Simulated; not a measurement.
This script for a single point in a Gaussian basis of CH₅FOSSi, SMILES OC(F)[SiH2]S with the Python package of the program (0.2.0) holds a mistake.

`run_energy.py`
```python
"""Electronic structure of the CH5FOSSi molecule."""

from pathlib import Path

import dft
from ase import Atoms

BASIS = "def2-TZVP"
XC = "PBE"
DISPERSION = "d4"

atoms = Atoms(["O", "C", "F", "Si", "S", "H", "H", "H", "H", "H"], positions=[
    (-0.962, 0.6549, 1.4948),
    (0.224, 0.3173, 0.8918),
    (0.6681, 1.4747, 0.326),
    (0.3014, -1.0024, -0.4182),
    (-0.9665, -0.4113, -2.1204),
    (-1.1235, 1.6423, 1.204),
    (0.9355, 0.0497, 1.7077),
    (1.6424, -1.2474, -0.9284),
    (-0.3058, -2.2865, 0.1386),
    (-0.3304, 0.7576, -2.2929),
])
mol = dft.Crystal.molecule_from_ase(atoms)

setup = mol.calculation()
setup = setup.basis(gaussian=BASIS)
setup = setup.functional(XC, dispersion=DISPERSION)
setup = setup.orbitals()
res = setup.run(threads=1, runs_dir="out")
data = res.report

print("reference energy %16.6f eV" % data["reference_energy_ev"])
print("total energy     %16.6f eV" % data["free_energy"])
print("occupied (up, down):", data["n_occupied"], " virtual:", data["n_virtual"], " frozen:", data["n_frozen"])

lines = Path(data["orbitals_path"]).read_text().splitlines()
field_of = lambda key: [line.split("=")[1].strip() for line in lines if line.startswith(key)]
orbitals = [(27.211386 * float(e), s, float(n)) for e, s, n in zip(field_of("Ene="), field_of("Spin="), field_of("Occup="))]
homo = max(e for e, _, n in orbitals if n > 0.5)
lumo = min(e for e, _, n in orbitals if n < 0.5)
print(f"HOMO {homo:.3f} eV, LUMO {lumo:.3f} eV, gap {lumo - homo:.3f} eV")
```

Output of `python run_energy.py`:
```text
reference energy    -24583.578836 eV
Traceback (most recent call last):
  File "run_energy.py", line 34, in <module>
    print("total energy     %16.6f eV" % data["free_energy"])
                                         ~~~~^^^^^^^^^^^^^^^
KeyError: 'free_energy'
```

Find the fault and give the corrected script.

The fault: the report has no such key (the free energy stands under free_energy_ev). The correction:

```diff
--- before
+++ after
@@ -33,3 +33,3 @@
 print("reference energy %16.6f eV" % data["reference_energy_ev"])
-print("total energy     %16.6f eV" % data["free_energy"])
+print("total energy     %16.6f eV" % data["free_energy_ev"])
 print("occupied (up, down):", data["n_occupied"], " virtual:", data["n_virtual"], " frozen:", data["n_frozen"])
```

The mended script runs so:

Output of `python run_energy.py`:
```text
reference energy    -24583.578836 eV
total energy        -24583.802585 eV
occupied (up, down): [29, 29]  virtual: [168, 168]  frozen: 0
HOMO -6.049 eV, LUMO -0.902 eV, gap 5.147 eV
```

What to keep in mind:
- Total energies depend on the basis set; only differences at equal settings carry meaning.
- The geometry is a force-field or estimated start, not a minimum of this method, and the basis set is short of its limit.
- Total less reference energy is the dispersion correction.
- Levels such as HOMO and LUMO are orbital energies: with these approximate functionals they aren't the ionisation energy and electron affinity, and their gap isn't the fundamental gap.
- Finished in 6.1 s on 1 thread of Arm Neoverse V2 (shared host), peak memory 0.31 GiB.

(Lines on the test bed's own set-up are left out of the output.)
